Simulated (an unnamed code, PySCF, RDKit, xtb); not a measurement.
# Which structure has the formula [CH3GeLi2]−?, part 2 of 2

Given the formula [CH3GeLi2]− (charge -1) and nothing else, which arrangement of the atoms is the most stable in the gas at 298.15 K, and what are its properties?

xtb, the unnamed code and PySCF; isolated molecules. Earlier steps stand in the parts before.

**11. c380at at CCSD(T)/def2-SVPD**

The input, input.yaml:

```yaml
crystal:
  periodic: [false, false, false]
  atoms:
    - {symbol: C, position_ang: [-1.991274, -0.623501, -1.918180]}
    - {symbol: Ge, position_ang: [-0.620832, -1.979410, -2.281620]}
    - {symbol: Li, position_ang: [-0.807743, -0.240250, -0.279966]}
    - {symbol: Li, position_ang: [0.029072, 0.511500, -2.488277]}
    - {symbol: H, position_ang: [-2.957196, -0.829230, -2.404216]}
    - {symbol: H, position_ang: [-1.930660, 0.476074, -1.738580]}
    - {symbol: H, position_ang: [0.218749, 1.137770, -0.789407]}
basis:
  gaussian: {orbitals: def2-SVPD}
total_charge: -1
magnetization: {spin_polarized: true, initial_magnetization: 2}
correlation: {method: ccsd_t, frozen_orbitals: {C: 1, Ge: 9, H: 0, Li: 0}}
scf: {omitted_lower_state_checks: [cluster_reference]}
```

On the command line:

```
$ dft run input.yaml --threads 2 --pin off --max-ram 4350MiB --events-out events.jsonl --progress --plain --runs-dir runs
```

The program printed, shortened:

```text
Warning: RAYON_NUM_THREADS=2 ignored (pool sized by the plan → 2); use --threads N
Functional definition: HF
  name "HF"
[...]
1142 factors; integrals over basis functions are off by at most 1.4e-3 eV
[...]
mean field -57947.32413364 eV, -2129.5248838043 hartree, gradient 6.8e-6 eV, S^2 2.037238; 11 other end points of the search recorded, 0 dependent functions left out
10 core orbitals not correlated: weight in the atoms' cores, before any rotation towards them, 1.000 or more for the frozen orbitals, at most 0.000 for the correlated occupied ones
reference -57947.32413364 eV, -2129.5248838043 hartree; 15, 13 occupied and 81, 83 virtual orbitals, 1142 factors
second order -11.38692373 eV of doubles, -0.00000000 eV of singles
cycle   1  -11.45614707 eV  change   -6.9e-2 eV  update   1.0e-1
[...]
cycle  17  -11.95386204 eV  change    1.2e-5 eV  update   2.2e-5
perturbative correction -0.48877150 eV, -0.0179620214 hartree
Total energy: -57959.76676719 eV, -2129.9821421533 hartree
Checks for a lower state left out: cluster_reference
```

It took 26 s on 2 threads of Intel Xeon 6975P-C (Granite Rapids), shared host; peak memory 1 GiB.

For c380a, c940 the log finds that unrestricted Hartree-Fock orbitals lie lower, a sign to watch the closed-shell reference there.

**12. Putting it together**

Energies in kcal/mol from c940; G adds the thermal terms to the CCSD(T)/def2-SVPD + MP2/def2-TZVPPD - MP2/def2-SVPD energy.

```
 label                      SMILES     spin  r2SCAN-D4/def2-SVPD, relaxed  HF/def2-SVPD  MP2/def2-SVPD  CCSD(T)/def2-SVPD + MP2/def2-TZVPPD - MP2/def2-SVPD     G  share at equilibrium     T1
  c940    [LiH]1[CH]2[LiH][Ge]12 ‡  singlet                           0.0           0.0            0.0                                                  0.0   0.0                92.9 %  0.014
 c380a    [CH2][Ge]1[Li][H][Li]1 ‡  singlet                         -10.9          -3.6           -3.1                                                 -5.7   1.5                 7.1 %  0.015
c380at  [H]1[Li][Ge]2[CH2][Li]12 ‡  triplet                          -5.1          -5.6            8.0                                                  6.0  11.3               < 0.1 %  0.021
```

‡ marks the bonded skeleton alone, with all bonds drawn single: no Lewis structure was assigned that passes a check against the bond lengths.

Lowest found: c940, `[LiH]1[CH]2[LiH][Ge]12` ‡, a singlet of point group Cs. Bond lengths: C1–Ge2 1.733 Å, C1–Li3 2.214 Å, C1–Li4 2.214 Å, Li4–H5 1.684 Å, Li3–H6 1.684 Å, C1–H7 1.099 Å. Angles: Ge2–C1–Li3 94.5°, Ge2–C1–Li4 94.5°, Li3–C1–Li4 129.2°, Ge2–C1–H7 170.4°, Li3–C1–H7 89.6°, Li4–C1–H7 89.6°, C1–Li3–H6 167.9°, C1–Li4–H5 167.8°.

```xyz
7

C     0.5396   -0.4072    0.2092
Ge   -0.2212   -1.9557    0.3742
Li    0.3455   -0.3520   -1.9955
Li   -0.7169    0.5691    1.7484
H    -1.3980    1.5373    2.9456
H     0.4744   -0.0862   -3.6530
H     1.1731    0.4902    0.1683
```

‡ marks the bonded skeleton alone, with all bonds drawn single: no Lewis structure was assigned that passes a check against the bond lengths.

**13. Density, orbitals and dipole (PBE0/def2-TZVPD)**

The input, input.yaml:

```yaml
crystal:
  periodic: [false, false, false]
  atoms:
    - symbol: C
      position_ang: [0.539648, -0.407181, 0.209207]
    - symbol: Ge
      position_ang: [-0.221222, -1.955662, 0.374193]
    - symbol: Li
      position_ang: [0.345489, -0.352031, -1.995484]
    - symbol: Li
      position_ang: [-0.716925, 0.569054, 1.748373]
    - symbol: H
      position_ang: [-1.397975, 1.537336, 2.945600]
    - symbol: H
      position_ang: [0.474363, -0.086238, -3.653032]
    - symbol: H
      position_ang: [1.173133, 0.490192, 0.168333]
basis:
  gaussian:
    orbitals: def2-TZVPD
total_charge: -1
hamiltonian:
  xc: {name: PBE0}
output:
  forces: true
  orbitals: {seedname: orbitals}
```

On the command line:

```
$ dft run input.yaml --threads 2 --pin off --max-ram 4350MiB --events-out events.jsonl --progress --plain --runs-dir runs
```

The program printed, shortened:

```text
Warning: RAYON_NUM_THREADS=2 ignored (pool sized by the plan → 2); use --threads N
Functional definition: PBE0
  name "PBE0"
[...]
1083 factors; their error is unknown
[...]
mean field -58003.28183704 eV, -2131.5812914747 hartree, gradient 3.0e-5 eV, S^2 0.000000; 0 other end points of the search recorded, 0 dependent functions left out
[...]
reference -58003.28188828 eV, -2131.5812933576 hartree; 24, 24 occupied and 128, 128 virtual orbitals, 1083 factors
[...]
Atom 2 at     0.345489    -0.352031    -1.995484 Å, force    -0.000224     0.013856     0.023334 eV/Å
Atom 3 at    -0.716925     0.569054     1.748373 Å, force     0.013034     0.002362    -0.023517 eV/Å
Atom 4 at    -1.397975     1.537336     2.945600 Å, force     0.015128    -0.025074    -0.023961 eV/Å
Atom 5 at     0.474363    -0.086238    -3.653032 Å, force    -0.001961    -0.010210     0.036340 eV/Å
Atom 6 at     1.173133     0.490192     0.168333 Å, force    -0.197837    -0.294180     0.016077 eV/Å
Dipole moment:     0.334578    -1.674892     0.507028 e Å
```

It took 1.7 s on 2 threads of Intel Xeon 6975P-C (Granite Rapids), shared host.

**14. Frequencies after a tight-binding relaxation (GFN2-xTB)**

The input, start.xyz:

```xyz
7
c940
C      0.539648    -0.407181     0.209207
Ge    -0.221222    -1.955662     0.374193
Li     0.345489    -0.352031    -1.995484
Li    -0.716925     0.569054     1.748373
H     -1.397975     1.537336     2.945600
H      0.474363    -0.086238    -3.653032
H      1.173133     0.490192     0.168333
```

On the command line:

```
$ xtb start.xyz --gfn 2 --ohess tight --chrg -1
```

The program printed, shortened:

```text
[...]
         ::                     SUMMARY                     ::
         :::::::::::::::::::::::::::::::::::::::::::::::::::::
         :: total energy              -6.325286134324 Eh    ::
         :: gradient norm              0.000286666735 Eh/a0 ::
         :: HOMO-LUMO gap              3.058156087563 eV    ::
         ::.................................................::
         :: SCC energy                -6.395156159330 Eh    ::
         :: -> isotropic ES            0.144219341171 Eh    ::
         :: -> anisotropic ES          0.005327665603 Eh    ::
         :: -> anisotropic XC         -0.008919589876 Eh    ::
         :: -> dispersion             -0.006919449026 Eh    ::
         :: repulsion energy           0.069870025006 Eh    ::
         :: add. restraining           0.000000000000 Eh    ::
         :: total charge              -1.000000000000 e     ::
         :::::::::::::::::::::::::::::::::::::::::::::::::::::
[...]
          | TOTAL ENERGY               -6.325286134319 Eh   |
          | TOTAL ENTHALPY             -6.294508838891 Eh   |
          | TOTAL FREE ENERGY          -6.334105896586 Eh   |
          | GRADIENT NORM               0.000286783100 Eh/α |
[...]
```

**15. Electronic excitations (TD-PBE0/def2-SVPD)**

An in-house driver calls PySCF's response routines at TD-PBE0/def2-SVPD; it has no typed input.

The program printed:

```text
coarse grid: 30184 points
cycle   1  E = -2131.1045616225  dE = -6.766e-01  |g| = 7.162e-01  |ddm| = 2.548e+00
cycle   2  E = -2130.2946500087  dE =  8.099e-01  |g| = 1.558e+00  |ddm| = 2.520e+00
cycle   3  E = -2131.2403329675  dE = -9.457e-01  |g| = 2.596e-01  |ddm| = 1.925e+00
cycle   4  E = -2131.2680247367  dE = -2.769e-02  |g| = 5.308e-02  |ddm| = 3.903e-01
cycle   5  E = -2131.2687711021  dE = -7.464e-04  |g| = 1.056e-02  |ddm| = 6.908e-02
cycle   6  E = -2131.2687974681  dE = -2.637e-05  |g| = 3.427e-03  |ddm| = 2.108e-02
cycle   7  E = -2131.2688002165  dE = -2.748e-06  |g| = 8.294e-04  |ddm| = 4.480e-03
final grid: 62064 points
cycle   8  E = -2131.2687883274  dE =  1.135e-06  |g| = 2.065e-03  |ddm| = 4.151e-03
cycle   9  E = -2131.2687791125  dE =  9.215e-06  |g| = 5.716e-03  |ddm| = 7.705e-03
cycle  10  E = -2131.2687897098  dE = -1.060e-05  |g| = 2.302e-04  |ddm| = 5.563e-03
cycle  11  E = -2131.2687897213  dE = -1.157e-08  |g| = 2.510e-05  |ddm| = 3.517e-04
cycle  12  E = -2131.2687897215  dE = -2.092e-10  |g| = 2.321e-06  |ddm| = 3.723e-05
converged SCF energy = -2131.2687897215

Static polarisability (au): isotropic 118.008, principal 107.134 115.670 131.222

Singlet excitations
state   eV       nm        f      main configurations
  1   2.8372    437.0   0.00169   H-1->L 0.96
  2   2.8398    436.6   0.02969   H->L 0.97
  3   3.2202    385.0   0.00014   H->L+1 0.96
  4   3.2393    382.7   0.00783   H-1->L+1 0.98
  5   3.4417    360.2   0.00038   H-2->L 0.95
  6   3.9708    312.2   0.00081   H-2->L+1 0.53, H-3->L 0.45
  7   4.1102    301.7   0.05111   H->L+2 0.69, H->L+3 0.24
  8   4.1198    300.9   0.06037   H-1->L+2 0.74, H-1->L+3 0.20

Triplet excitations (Tamm-Dancoff, eV): 2.7033 2.7449 2.8289
```

The roots found:

```
excited state  energy (eV)  strength
            1        2.837    0.0017
            2        2.840    0.0297
            3        3.220    0.0001
            4        3.239    0.0078
            5        3.442    0.0004
            6        3.971    0.0008
            7        4.110    0.0511
            8        4.120    0.0604
```

**16. NMR shieldings (GIAO PBE0/pcSseg-1)**

An in-house driver calls PySCF's response routines at GIAO PBE0/pcSseg-1; it has no typed input.

The program printed:

```text
coarse grid: 30184 points
cycle   1  E = -2131.1447350939  dE = -7.333e-01  |g| = 1.038e+00  |ddm| = 2.367e+00
cycle   2  E = -2130.2657669050  dE =  8.790e-01  |g| = 1.785e+00  |ddm| = 2.346e+00
cycle   3  E = -2131.2199614372  dE = -9.542e-01  |g| = 5.624e-01  |ddm| = 2.101e+00
cycle   4  E = -2131.3329482567  dE = -1.130e-01  |g| = 7.791e-02  |ddm| = 5.833e-01
cycle   5  E = -2131.3336907743  dE = -7.425e-04  |g| = 3.231e-02  |ddm| = 1.143e-01
cycle   6  E = -2131.3338963663  dE = -2.056e-04  |g| = 5.793e-03  |ddm| = 4.127e-02
cycle   7  E = -2131.3339050815  dE = -8.715e-06  |g| = 9.257e-04  |ddm| = 6.154e-03
final grid: 62064 points
cycle   8  E = -2131.3339053791  dE =  1.344e-06  |g| = 2.304e-03  |ddm| = 2.760e-03
cycle   9  E = -2131.3338943266  dE =  1.105e-05  |g| = 6.375e-03  |ddm| = 7.390e-03
cycle  10  E = -2131.3339070005  dE = -1.267e-05  |g| = 1.701e-04  |ddm| = 5.439e-03
cycle  11  E = -2131.3339070057  dE = -5.176e-09  |g| = 1.767e-05  |ddm| = 1.426e-04
cycle  12  E = -2131.3339070058  dE = -9.368e-11  |g| = 3.302e-06  |ddm| = 2.469e-05
converged SCF energy = -2131.3339070058

GIAO shielding tensors (ppm)
atom      isotropic    diamagn.    paramagn.     s11        s22        s33       span
  0 C       20.005     270.122    -250.117   -113.601    -81.982    255.598    369.199
  1 Ge    1266.259    2760.708   -1494.449    473.159    641.204   2684.415   2211.256
  2 Li      85.816     102.415     -16.599     72.797     76.950    107.702     34.905
  3 Li      85.817     102.532     -16.716     72.798     76.950    107.703     34.905
  4 H       26.476      27.104      -0.628     24.921     24.984     29.522      4.601
  5 H       26.476      27.062      -0.586     24.921     24.984     29.522      4.601
  6 H       29.241      34.372      -5.131     21.996     22.595     43.132     21.136
```

Isotropic shieldings (absolute, not shifts):

```
atoms  shielding (ppm)
   C1             20.0
  Ge2           1266.3
  Li3             85.8
  Li4             85.8
   H5            26.48
   H6            26.48
   H7            29.24
```

**17. One electron fewer at the same geometry (PBE0/def2-TZVPD)**

The input, input.yaml:

```yaml
crystal:
  periodic: [false, false, false]
  atoms:
    - {symbol: C, position_ang: [0.539648, -0.407181, 0.209207]}
    - {symbol: Ge, position_ang: [-0.221222, -1.955662, 0.374193]}
    - {symbol: Li, position_ang: [0.345489, -0.352031, -1.995484]}
    - {symbol: Li, position_ang: [-0.716925, 0.569054, 1.748373]}
    - {symbol: H, position_ang: [-1.397975, 1.537336, 2.945600]}
    - {symbol: H, position_ang: [0.474363, -0.086238, -3.653032]}
    - {symbol: H, position_ang: [1.173133, 0.490192, 0.168333]}
basis:
  gaussian: {orbitals: def2-TZVPD}
magnetization: {spin_polarized: true, initial_magnetization: 1}
hamiltonian: {xc: pbe0}
```

On the command line:

```
$ dft run input.yaml --threads 2 --pin off --max-ram 4350MiB --events-out events.jsonl --progress --plain --runs-dir runs
```

The program printed, shortened:

```text
Warning: RAYON_NUM_THREADS=2 ignored (pool sized by the plan → 2); use --threads N
[... 2 set-up lines as earlier in the session ...]
[...]
1083 factors; their error is unknown
[...]
mean field -57999.77160894 eV, -2131.4522929712 hartree, gradient 3.2e-5 eV, S^2 0.766888; 6 other end points of the search recorded, 0 dependent functions left out
reference -57999.77168000 eV, -2131.4522955829 hartree; 24, 23 occupied and 128, 129 virtual orbitals, 1083 factors
Total energy: -57999.77168000 eV, -2131.4522955829 hartree
```

Wall time 7.8 s (2 threads of Intel Xeon 6975P-C (Granite Rapids), shared host); peak memory 0.47 GiB.

Difference from the parent: 3.51 eV.

**18. The triplet at the same geometry (PBE0/def2-TZVPD)**

The input, input.yaml:

```yaml
crystal:
  periodic: [false, false, false]
  atoms:
    - symbol: C
      position_ang: [0.539648, -0.407181, 0.209207]
    - symbol: Ge
      position_ang: [-0.221222, -1.955662, 0.374193]
    - symbol: Li
      position_ang: [0.345489, -0.352031, -1.995484]
    - symbol: Li
      position_ang: [-0.716925, 0.569054, 1.748373]
    - symbol: H
      position_ang: [-1.397975, 1.537336, 2.945600]
    - symbol: H
      position_ang: [0.474363, -0.086238, -3.653032]
    - symbol: H
      position_ang: [1.173133, 0.490192, 0.168333]
basis:
  gaussian:
    orbitals: def2-TZVPD
total_charge: -1
magnetization:
  spin_polarized: true
  initial_magnetization: 2
hamiltonian:
  xc: pbe0
```

On the command line:

```
$ dft run input.yaml --threads 2 --pin off --max-ram 4350MiB --events-out events.jsonl --progress --plain --runs-dir runs
```

The program printed, shortened:

```text
Warning: RAYON_NUM_THREADS=2 ignored (pool sized by the plan → 2); use --threads N
[... 2 set-up lines as earlier in the session ...]
[...]
1083 factors; their error is unknown
[...]
mean field -58000.52432623 eV, -2131.4799548216 hartree, gradient 7.5e-6 eV, S^2 2.010664; 8 other end points of the search recorded, 0 dependent functions left out
reference -58000.52438096 eV, -2131.4799568328 hartree; 25, 23 occupied and 127, 129 virtual orbitals, 1083 factors
Total energy: -58000.52438096 eV, -2131.4799568328 hartree
```

Wall time 12 s (2 threads of Intel Xeon 6975P-C (Granite Rapids), shared host); peak memory 0.62 GiB.

It lies 2.76 eV above the singlet.

**19. Stability of the closed-shell solution (PBE0/def2-SVP)**

The input, input.py:

```python
from pyscf import gto, dft

mol = gto.M(
    atom=[
    ('C', (0.539648, -0.407181, 0.209207)),
    ('Ge', (-0.221222, -1.955662, 0.374193)),
    ('Li', (0.345489, -0.352031, -1.995484)),
    ('Li', (-0.716925, 0.569054, 1.748373)),
    ('H', (-1.397975, 1.537336, 2.945600)),
    ('H', (0.474363, -0.086238, -3.653032)),
    ('H', (1.173133, 0.490192, 0.168333)),
],
    charge=-1,
    max_memory=3100,
    spin=0,
    verbose=3,
    basis='def2-svp',
)

calc0 = dft.RKS(mol)
calc0.xc = 'pbe0'
calc0 = calc0.density_fit(auxbasis='def2-universal-jkfit')
calc0.grids.level = 3
calc0.max_cycle = 100
calc0.kernel()
if not calc0.converged:
    calc0 = calc0.newton().run(calc0.mo_coeff, calc0.mo_occ)

etot = calc0.e_tot
print(f'total energy: {etot:.8f} hartree')
mo_i, mo_e, stable_i, stable_e = calc0.stability(internal=True, external=True, return_status=True)
print('stable: internal', stable_i, 'external', stable_e)
```

On the command line:

```
$ OMP_NUM_THREADS=2 python input.py
```

The program printed:

```text
converged SCF energy = -2131.26174117713
total energy: -2131.26174118 hartree
<class 'pyscf.df.df_jk.DFRKS'> wavefunction is stable in the internal stability analysis
<class 'pyscf.df.df_jk.DFRKS'> wavefunction is stable in the real -> complex stability analysis
<class 'pyscf.df.df_jk.DFRKS'> wavefunction is stable in the RHF/RKS -> UHF/UKS stability analysis
stable: internal True external True
```

**20. Summary of results**

This closing draws on all 2 parts.

```
                                                               quantity                                                                    value
                                                 lowest structure found                                    [LiH]1[CH]2[LiH][Ge]12 ‡, singlet, Cs
                                                          next finalist              [CH2][Ge]1[Li][H][Li]1 ‡, singlet, 1.5 kcal/mol higher in G
                              share at equilibrium, among the finalists                                                                   92.9 %
                                                                 funnel  50 starts, 26 minima at GFN2-xTB, 7 screening runs, 5 relaxed, 3 ranked
         harmonic wavenumbers, lowest and highest (r2SCAN-D4/def2-SVPD)                                                         51 and 3139 cm⁻¹
                                    rotational constants, same geometry                                              0.1932, 0.1867, 0.1027 cm⁻¹
                                          HOMO energy (PBE0/def2-TZVPD)                                                                 -1.93 eV
                                          LUMO energy (PBE0/def2-TZVPD)                                                                  1.80 eV
HOMO–LUMO gap (to an unbound level, set by the basis) (PBE0/def2-TZVPD)                                                                  3.73 eV
                                  lowest excitation (TD-PBE0/def2-SVPD)                                                      2.84 eV (f = 0.002)
                    lowest triplet excitation, same level, Tamm-Dancoff                                                                  2.70 eV
                                             vertical detachment energy                                                                  3.51 eV
                                          vertical triplet less singlet                                                                 +2.76 eV
```

In words: `[LiH]1[CH]2[LiH][Ge]12` ‡ comes out lowest. The margin, 1.5 kcal/mol, is modest. The thermal terms turn the order: in electronic energy alone `[CH2][Ge]1[Li][H][Li]1` ‡ is lowest. r2SCAN-D4/def2-SVPD, relaxed and MP2/def2-SVPD favour the singlet [CH2][Ge]1[Li][H][Li]1 ‡; HF/def2-SVPD favours the triplet [H]1[Li][Ge]2[CH2][Li]12 ‡. 3 minima inside the window were never screened. In an anion, excitations above the detachment energy lie in the continuum and hang on the basis, so they needn't be bound states. Lowest found is not proven lowest: the search is finite, and each finalist counts with one conformer. Patterns outside the rules of the enumeration were met only by chance.

‡ marks the bonded skeleton alone, with all bonds drawn single: no Lewis structure was assigned that passes a check against the bond lengths.
